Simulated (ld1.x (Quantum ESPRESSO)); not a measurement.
# Pseudopotential generation for Ni: TM, PBEsol

Do these settings give a usable potential? It is generated, then checked for transferability, scattering, ghosts and hardness.

Method: ld1.x (Quantum ESPRESSO) 7.5, PBEsol, scalar-relativistic.

### 1 The atom and the settings

The settings as typed:

```json
{"element": "nickel (Ni, Z = 28)", "type": "norm-conserving Troullier–Martins (Kleinman–Bylander form)", "frozen core": "[Ar]", "valence charge": "10", "reference configuration": "3d8 4s2 4p0", "partial waves": "4s (bound): rc 2.15 bohr; 4p (bound, empty): rc 2.85 bohr; 3d (bound): rc 1.45 bohr", "local potential": "the d channel", "core correction": "not asked for"}
```

The nodes and maxima of the atom's own shells, from an earlier all-electron run, set the scale for the radii.

All-electron outer shells of the reference configuration (PBEsol, scalar-relativistic, ld1.x):

```json
{"shell": "3s", "level (eV)": "-110.78", "outermost node (bohr)": "0.30", "outermost maximum (bohr)": "0.64"}
{"shell": "3p", "level (eV)": "-71.25", "outermost node (bohr)": "0.27", "outermost maximum (bohr)": "0.65"}
{"shell": "3d", "level (eV)": "-8.90", "outermost node (bohr)": "–", "outermost maximum (bohr)": "0.63"}
{"shell": "4s", "level (eV)": "-5.66", "outermost node (bohr)": "0.92", "outermost maximum (bohr)": "2.24"}
{"shell": "4p", "level (eV)": "-1.19", "outermost node (bohr)": "1.00", "outermost maximum (bohr)": "3.14"}
```

### 2 Generating the potential

Contents of Ni.in:

```
 &input
   title='Ni', zed=28., rel=1, dft='PBESOL', iswitch=3,
   config='[Ar] 3d8 4s2 4p0',
   nld=3, rlderiv=3.10, eminld=-3.0, emaxld=5.0, deld=0.02
 /
 &inputp
   pseudotype=2, tm=.true., lloc=2,
   nlcc=.false.,
   file_pseudopw='Ni.UPF', file_wfcaegen='ae.wfc', file_wfcncgen='nc.wfc', file_beta='beta', file_chi='chi'
 /
3
4S  1  0   2.00   0.00  2.15  2.15  0.0
4P  2  1   0.00   0.00  2.85  2.85  0.0
3D  3  2   8.00   0.00  1.45  1.45  0.0
 &test
   configts(1)='3d8 4s2 4p0'
 /
```

On the command line:

```console
$ ld1.x < Ni.in > Ni.out
```

Output in Ni.out (without the banner and most projector matrices):

```text
     Program LD1 v.7.5
     --------------------------- All-electron run ----------------------------

     Ni
     scalar relativistic calculation

     atomic number is 28.00
     dft =PBESOL   lsd =0 sic =0 latt =0  beta=0.20 tr2=1.0E-14
     Exchange-correlation= PBESOL
                           (   1   4  10   8   0   0   0)
     mesh =1195 r(mesh) =  98.77016 a.u. xmin = -7.00 dx = 0.01250
     1 Ry =  13.60569312 eV, c = 137.03599908

     n l     nl                  e(Ry)          e(Ha)          e(eV)
     1 0     1S 1( 2.00)      -603.0081      -301.5041     -8204.3437
     2 0     2S 1( 2.00)       -72.0919       -36.0459      -980.8602
     2 1     2P 1( 6.00)       -62.0452       -31.0226      -844.1684
     3 0     3S 1( 2.00)        -8.1420        -4.0710      -110.7772
     3 1     3P 1( 6.00)        -5.2371        -2.6186       -71.2545
     3 2     3D 1( 8.00)        -0.6542        -0.3271        -8.9004
     4 0     4S 1( 2.00)        -0.4162        -0.2081        -5.6621
     4 1     4P 1( 0.00)        -0.0876        -0.0438        -1.1922

     final scf error:  5.1E-15 reached in  39 iterations

     Etot =   -3038.473244 Ry,   -1519.236622 Ha,  -41340.534517 eV

     Ekin =    3080.334450 Ry,    1540.167225 Ha,   41910.085242 eV
     Encl =   -7295.645835 Ry,   -3647.822917 Ha,  -99262.318363 eV
     Eh   =    1300.641018 Ry,     650.320509 Ha,   17696.122551 eV
     Exc  =    -123.802877 Ry,     -61.901438 Ha,   -1684.423945 eV

     normalization and overlap integrals

     s(1S/1S) =  1.000000  <r> =   0.0541  <r2> =    0.0039  r(max) =   0.0353
     s(2S/2S) =  1.000000  <r> =   0.2451  <r2> =    0.0709  r(max) =   0.2055
     s(2P/2P) =  1.000000  <r> =   0.2154  <r2> =    0.0570  r(max) =   0.1641
     s(3S/3S) =  1.000000  <r> =   0.7406  <r2> =    0.6339  r(max) =   0.6410
     s(3P/3P) =  1.000000  <r> =   0.7790  <r2> =    0.7171  r(max) =   0.6491
     s(3D/3D) =  1.000000  <r> =   1.0113  <r2> =    1.3894  r(max) =   0.6252
     s(4S/4S) =  1.000000  <r> =   2.7945  <r2> =    9.1358  r(max) =   2.2374
     s(4P/4P) =  1.000000  <r> =   4.3319  <r2> =   22.9842  r(max) =   3.1355

     ------------------------ End of All-electron run ------------------------

     --------------------- Generating NC pseudopotential ---------------------

      Generating local pot.: lloc=2, matching radius rcloc =   1.4500

      Wfc   4S  rcut= 2.155  Using Troullier-Martins method

      Wfc   4P  rcut= 2.837  Using Troullier-Martins method

     ------------------- End of pseudopotential generation -------------------

     [... the all-electron block is printed once more ...]


     Computing logarithmic derivative in   3.11605
     Message from routine run_pseudo:
     Warning: convergence not achieved
     Computing logarithmic derivative in   3.11605
     Computing the partial wave expansion
     R is outside the sphere for l=    0 j= 0.00
     R is outside the sphere for l=    1 j= 0.00
       no projector for channel:   2

     ---------------------- Testing the pseudopotential ----------------------

     Ni
     scalar relativistic calculation

     atomic number is 28.00   valence charge is 10.00
     dft =PBESOL   lsd =0 sic =0 latt =0  beta=0.20 tr2=1.0E-14
     mesh =1195 r(mesh) =  98.77016 xmin = -7.00 dx = 0.01250

     n l     nl             e AE (Ry)        e PS (Ry)    De AE-PS (Ry)
     3 2     3D   1( 8.00)       -0.65417       -0.65418        0.00000
     1 0     4S   1( 2.00)       -0.41616       -0.41616        0.00000
     2 1     4P   1( 0.00)       -0.08762       -0.08762       -0.00000

     eps = 1.3E-12  iter =201

     Etot =   -3038.473244 Ry,   -1519.236622 Ha,  -41340.534517 eV
     Etotps =   -73.950234 Ry,     -36.975117 Ha,   -1006.144190 eV

     Ekin =     108.595199 Ry,      54.297599 Ha,    1477.512947 eV
     Encl =    -242.885371 Ry,    -121.442685 Ha,   -3304.623817 eV
     Ehrt =      71.594275 Ry,      35.797137 Ha,     974.089729 eV
     Ecxc =     -12.174335 Ry,      -6.087167 Ha,    -165.640260 eV
     Epseu=       0.919998 Ry,       0.459999 Ha,      12.517210 eV

     ---------------------- End of pseudopotential test ----------------------
```

Run time: 3.2 s. Hardware: 1 thread of Neoverse-V1, shared host. (Generation and the later configuration tests together.)

All-electron and pseudo partial waves u(r) = r·R(r), from the program's wave files:

| r (bohr) | 4p AE | 4p PS |
| --- | --- | --- |
| 0.143 | 0.0972 | 0.0026 |
| 0.285 | -0.0203 | 0.0103 |
| 0.428 | -0.1357 | 0.0230 |
| 0.570 | -0.1688 | 0.0407 |
| 0.713 | -0.1391 | 0.0632 |
| 0.855 | -0.0772 | 0.0900 |
| 0.998 | -0.0027 | 0.1212 |
| 1.140 | 0.0719 | 0.1558 |
| 1.283 | 0.1423 | 0.1935 |
| 1.425 | 0.2053 | 0.2328 |
| 1.568 | 0.2610 | 0.2730 |
| 1.710 | 0.3089 | 0.3121 |
| 1.853 | 0.3500 | 0.3492 |
| 1.995 | 0.3844 | 0.3826 |
| 2.138 | 0.4132 | 0.4117 |
| 2.280 | 0.4364 | 0.4357 |
| 2.423 | 0.4551 | 0.4548 |
| 2.565 | 0.4694 | 0.4693 |
| 2.708 | 0.4799 | 0.4799 |
| 2.850 | 0.4870 | 0.4870 |
| 2.992 | 0.4911 | 0.4911 |
| 3.135 | 0.4926 | 0.4926 |
| 3.278 | 0.4918 | 0.4918 |
| 3.420 | 0.4890 | 0.4890 |
| 3.563 | 0.4844 | 0.4844 |
| 3.705 | 0.4783 | 0.4783 |

### 3 Configuration tests

Contents of Ni.test.in:

```
 &input
   title='Ni', zed=28., rel=1, dft='PBESOL', iswitch=2,
   config='[Ar] 3d8 4s2 4p0'
 /
 &test
   file_pseudo='Ni.UPF', nconf=8,
   configts(1)='3d8 4s2 4p0',
   configts(2)='3d8 4s1 4p0',
   configts(3)='3d8 4s0 4p0',
   configts(4)='3d7 4s0 4p0',
   configts(5)='3d8 4s1 4p1',
   configts(6)='3d8 4s0 4p1',
   configts(7)='3d9 4s1 4p0',
   configts(8)='3d7 4s2 4p0'
 /
```

On the command line:

```console
$ ld1.x < Ni.test.in > Ni.test.out
```

Ni.test.out, the pseudopotential blocks, each with the warnings that came before it:

```text
     Warning: convergence not achieved
     ---------------------- Testing the pseudopotential ----------------------

     Ni
     scalar relativistic calculation

     atomic number is 28.00   valence charge is 10.00
     dft =PBESOL   lsd =0 sic =0 latt =0  beta=0.20 tr2=1.0E-14
     mesh =1195 r(mesh) =  98.77016 xmin = -7.00 dx = 0.01250

     n l     nl             e AE (Ry)        e PS (Ry)    De AE-PS (Ry)
     3 2     3D   1( 8.00)       -0.65417       -0.65418        0.00000
     1 0     4S   1( 2.00)       -0.41616       -0.41616        0.00000
     2 1     4P   1( 0.00)       -0.08762       -0.08762       -0.00000

     eps = 1.2E-11  iter =201

     Etot =   -3038.473244 Ry,   -1519.236622 Ha,  -41340.534517 eV
     Etotps =   -73.950234 Ry,     -36.975117 Ha,   -1006.144190 eV

     Ekin =     108.595199 Ry,      54.297599 Ha,    1477.512947 eV
     Encl =    -242.885371 Ry,    -121.442685 Ha,   -3304.623817 eV
     Ehrt =      71.594275 Ry,      35.797137 Ha,     974.089729 eV
     Ecxc =     -12.174335 Ry,      -6.087167 Ha,    -165.640260 eV
     Epseu=       0.919998 Ry,       0.459999 Ha,      12.517210 eV

     ---------------------- End of pseudopotential test ----------------------

     Warning: convergence not achieved
     ---------------------- Testing the pseudopotential ----------------------

     Ni
     [...]
     n l     nl             e AE (Ry)        e PS (Ry)    De AE-PS (Ry)
     3 2     3D   1( 8.00)       -1.31961       -1.31543       -0.00418
     1 0     4S   1( 1.00)       -0.96845       -0.96861        0.00017
     2 1     4P   1( 0.00)       -0.55314       -0.55361        0.00047

     eps = 2.8E-12  iter =201

     Etot =   -3037.787020 Ry,   -1518.893510 Ha,  -41331.197968 eV
     Etotps =   -73.263818 Ry,     -36.631909 Ha,    -996.805022 eV
     dEtot_ae =       0.686224 Ry
     dEtot_ps =       0.686416 Ry,   Delta E=      -0.000193 Ry

     [...]
     ---------------------- End of pseudopotential test ----------------------

     ---------------------- Testing the pseudopotential ----------------------

     Ni
     [...]
     n l     nl             e AE (Ry)        e PS (Ry)    De AE-PS (Ry)
     3 2     3D   1( 8.00)       -2.08291       -2.07176       -0.01115  !
     1 0     4S   1( 0.00)       -1.57641       -1.57309       -0.00332
     2 1     4P   1( 0.00)       -1.08772       -1.08629       -0.00144

     eps = 5.6E-15  iter = 14

     Etot =   -3036.518386 Ry,   -1518.259193 Ha,  -41313.937317 eV
     Etotps =   -71.995955 Ry,     -35.997977 Ha,    -979.554869 eV
     dEtot_ae =       1.954858 Ry
     dEtot_ps =       1.954279 Ry,   Delta E=       0.000579 Ry

     [...]
     ---------------------- End of pseudopotential test ----------------------

     Warning: n=1, l=0 expected 0 nodes, found 1
     Warning: n=2, l=1 expected 0 nodes, found 1
     ---------------------- Testing the pseudopotential ----------------------

     Ni
     [...]
     n l     nl             e AE (Ry)        e PS (Ry)    De AE-PS (Ry)
     3 2     3D   1( 7.00)       -3.45662       -3.47240        0.01579  !
     1 0     4S   1( 0.00)       -2.43992       -2.47935        0.03943  !
     2 1     4P   1( 0.00)       -1.84973       -1.84973        0.00000

     eps = 8.4E-16  iter = 12

     Etot =   -3033.766837 Ry,   -1516.883419 Ha,  -41276.500594 eV
     Etotps =   -69.243676 Ry,     -34.621838 Ha,    -942.108208 eV
     dEtot_ae =       4.706407 Ry
     dEtot_ps =       4.706558 Ry,   Delta E=      -0.000151 Ry

     [...]
     ---------------------- End of pseudopotential test ----------------------

     Warning: convergence not achieved
     ---------------------- Testing the pseudopotential ----------------------

     Ni
     [...]
     n l     nl             e AE (Ry)        e PS (Ry)    De AE-PS (Ry)
     3 2     3D   1( 8.00)       -0.79571       -0.79420       -0.00150
     1 0     4S   1( 1.00)       -0.50666       -0.50648       -0.00017
     2 1     4P   1( 1.00)       -0.15516       -0.15520        0.00004

     eps = 1.5E-12  iter =201

     Etot =   -3038.132919 Ry,   -1519.066460 Ha,  -41335.904168 eV
     Etotps =   -73.609963 Ry,     -36.804982 Ha,   -1001.514572 eV
     dEtot_ae =       0.340324 Ry
     dEtot_ps =       0.340271 Ry,   Delta E=       0.000054 Ry

     [...]
     ---------------------- End of pseudopotential test ----------------------

     ---------------------- Testing the pseudopotential ----------------------

     Ni
     [...]
     n l     nl             e AE (Ry)        e PS (Ry)    De AE-PS (Ry)
     3 2     3D   1( 8.00)       -1.43640       -1.43127       -0.00513  !
     1 0     4S   1( 0.00)       -1.04082       -1.04000       -0.00081
     2 1     4P   1( 1.00)       -0.61650       -0.61663        0.00012

     eps = 4.5E-15  iter = 23

     Etot =   -3037.367138 Ry,   -1518.683569 Ha,  -41325.485179 eV
     Etotps =   -72.844506 Ry,     -36.422253 Ha,    -991.099999 eV
     dEtot_ae =       1.106106 Ry
     dEtot_ps =       1.105728 Ry,   Delta E=       0.000378 Ry

     [...]
     ---------------------- End of pseudopotential test ----------------------

     Warning: convergence not achieved
     ---------------------- Testing the pseudopotential ----------------------

     Ni
     [...]
     n l     nl             e AE (Ry)        e PS (Ry)    De AE-PS (Ry)
     3 2     3D   1( 9.00)       -0.34286       -0.33393       -0.00893  !
     1 0     4S   1( 1.00)       -0.33024       -0.33501        0.00476
     2 1     4P   1( 0.00)       -0.05116       -0.05308        0.00192

     eps = 1.9E-12  iter =201

     Etot =   -3038.591457 Ry,   -1519.295729 Ha,  -41342.142892 eV
     Etotps =   -74.060201 Ry,     -37.030101 Ha,   -1007.640372 eV
     dEtot_ae =      -0.118213 Ry
     dEtot_ps =      -0.109967 Ry,   Delta E=      -0.008246 Ry

     [...]
     ---------------------- End of pseudopotential test ----------------------

     Warning: convergence not achieved
     ---------------------- Testing the pseudopotential ----------------------

     Ni
     [...]
     n l     nl             e AE (Ry)        e PS (Ry)    De AE-PS (Ry)
     3 2     3D   1( 7.00)       -1.76634       -1.78729        0.02095  !
     1 0     4S   1( 2.00)       -1.10409       -1.10004       -0.00405
     2 1     4P   1( 0.00)       -0.64347       -0.74320        0.09973  !

     eps = 5.1E-12  iter =201

     Etot =   -3037.286252 Ry,   -1518.643126 Ha,  -41324.384667 eV
     Etotps =   -72.753440 Ry,     -36.376720 Ha,    -989.860982 eV
     dEtot_ae =       1.186992 Ry
     dEtot_ps =       1.196794 Ry,   Delta E=      -0.009802 Ry

     [...]
     ---------------------- End of pseudopotential test ----------------------
```

Energies count from the reference configuration 3d8 4s2 4p0; the error is all-electron less pseudo. A star marks tests that logged a warning.

| valence configuration | charge | ΔE all-electron (eV) | error AE − PS (meV) |
| --- | --- | --- | --- |
| 3d8 4s1 4p0 * | +1 | 9.337 | -2.6 |
| 3d8 4s0 4p0 | +2 | 26.597 | +7.9 |
| 3d7 4s0 4p0 * | +3 | 64.034 | -2.1 |
| 3d8 4s1 4p1 * | 0 | 4.630 | +0.7 |
| 3d8 4s0 4p1 | +1 | 15.049 | +5.1 |
| 3d9 4s1 4p0 * | 0 | -1.608 | -112 |
| 3d7 4s2 4p0 * | +1 | 16.150 | -133 |

### 4 Scattering by logarithmic derivatives

Taken from the files of the generation run. The phase is arctan(r·u′/u) with u = r·R, unwrapped, with energies in Ry. A pole is an energy at which the radial function vanishes at the test radius. The pseudo phase is shifted by a multiple of π to meet the all-electron one at the reference energy. Levels narrower than the energy grid can be missing from the poles. The last column is the largest difference on the grid between −1 and +1 Ry.

```tsv
channel	radius (bohr)	reference (Ry)	poles AE	poles PS	window around the reference with phases within 0.05 rad (Ry)	largest difference near zero (rad)
s	3.12	-0.42	0.34	0.33, 3.94	below 1.6	0.008
p	3.12	-0.09	1.15	1.13	below 2.5	0.003
d	3.12	-0.65	-0.62, 2.63	-0.62, 2.78	below 0.7	0.068
```

Phases (rad) along the scan:

| E (Ry) | d AE | d PS | p AE | p PS |
| --- | --- | --- | --- | --- |
| -3.00 | 1.391 | 1.391 | 1.374 | 1.374 |
| -2.52 | 1.375 | 1.375 | 1.353 | 1.353 |
| -2.04 | 1.354 | 1.355 | 1.324 | 1.324 |
| -1.56 | 1.325 | 1.325 | 1.280 | 1.279 |
| -1.08 | 1.268 | 1.269 | 1.200 | 1.200 |
| -0.60 | -1.652 | -1.651 | 1.010 | 1.009 |
| -0.12 | -1.934 | -1.932 | 0.163 | 0.163 |
| 0.36 | -2.149 | -2.139 | -1.185 | -1.187 |
| 0.84 | -2.882 | -2.814 | -1.486 | -1.489 |
| 1.32 | -4.139 | -4.080 | -1.607 | -1.613 |
| 1.80 | -4.510 | -4.483 | -1.696 | -1.707 |
| 2.28 | -4.649 | -4.628 | -1.797 | -1.826 |
| 2.76 | -4.732 | -4.710 | -1.984 | -2.096 |
| 3.24 | -4.801 | -4.772 | -2.639 | -3.308 |
| 3.72 | -4.881 | -4.835 | -4.029 | -4.302 |
| 4.20 | -5.021 | -4.919 | -4.422 | -4.522 |
| 4.68 | -5.470 | -5.083 | -4.554 | -4.614 |

### 5 Plane-wave convergence, by spherical Bessel functions

This step uses the generator's waves and projectors in a separate script. Basis: spherical Bessel functions vanishing at 20 bohr, q² up to the cutoff; potential fixed at the reference.

All-electron valence levels (Ry): 4s -0.4162, 4p -0.0876, 3d -0.6542. The lowest levels of each channel (Ry) by cutoff; the last column sums, over occupied levels, occupation times the distance from the level at 400 Ry. A positive value at high cutoff is not a bound level.

| cutoff (Ry) | s #1 | s #2 | p #1 | p #2 | d #1 | f #1 | Σ f·Δε (mRy) |
| --- | --- | --- | --- | --- | --- | --- | --- |
| 8 | -0.9785 | -0.4113 | -0.0873 | 0.0495 | 0.0638 | 0.1135 | 5753.3 |
| 21 | -10.7386 | -0.4153 | -0.0876 | 0.0494 | 0.0634 | 0.1135 | 5742.6 |
| 45 | -16.1533 | -0.4161 | -4.4867 | -0.0876 | 0.0557 | 0.1135 | 5679.3 |
| 90 | -17.2442 | -0.4162 | -6.1280 | -0.0876 | -0.6212 | 0.1135 | 264.0 |
| 140 | -17.2482 | -0.4162 | -6.1722 | -0.0876 | -0.6539 | 0.1135 | 2.6 |
| 160 | -17.2492 | -0.4162 | -6.1729 | -0.0876 | -0.6539 | 0.1135 | 2.5 |
| 230 | -17.2500 | -0.4162 | -6.1738 | -0.0876 | -0.6541 | 0.1135 | 0.4 |
| 300 | -17.2501 | -0.4162 | -6.1739 | -0.0876 | -0.6542 | 0.1135 | 0.0 |
| 400 | -17.2501 | -0.4162 | -6.1739 | -0.0876 | -0.6542 | 0.1135 | 0.0 |

The sum stays within 10 mRy from 140 Ry and within 1 mRy from 230 Ry. The sum leaves out empty levels, which can need more. Ghost test: ghost states, bound below the all-electron valence or empty levels of the same l: s at -234.7 eV, p at -84.0 eV.

### 6 Results

| quantity | value |
| --- | --- |
| cutoffs for 10 and 1 mRy, occupied levels | 140 Ry and 230 Ry |
| bound ghosts | s at -234.70 eV, p at -84.00 eV |
| largest test error (AE − PS) | -133 meV, for 3d7 4s2 4p0 (one of 6 tests with a warning) |
| largest phase difference near zero energy, channels read | 0.068 rad |

**Reading.** It has a bound ghost (s, p), a state that the atom doesn't have, and that rules the file out. By total energies transferability is poor: the largest error is 133 meV on 16.1 eV, for 3d7 4s2 4p0. The potential is very hard: the looser tolerance needs 140 Ry. The slowest occupied level is 3d: taken alone it needs 140 Ry to come within 1 mRy, against 21 Ry for 4s. Near zero energy the largest phase difference among the channels read is 0.07 rad, in the d channel.
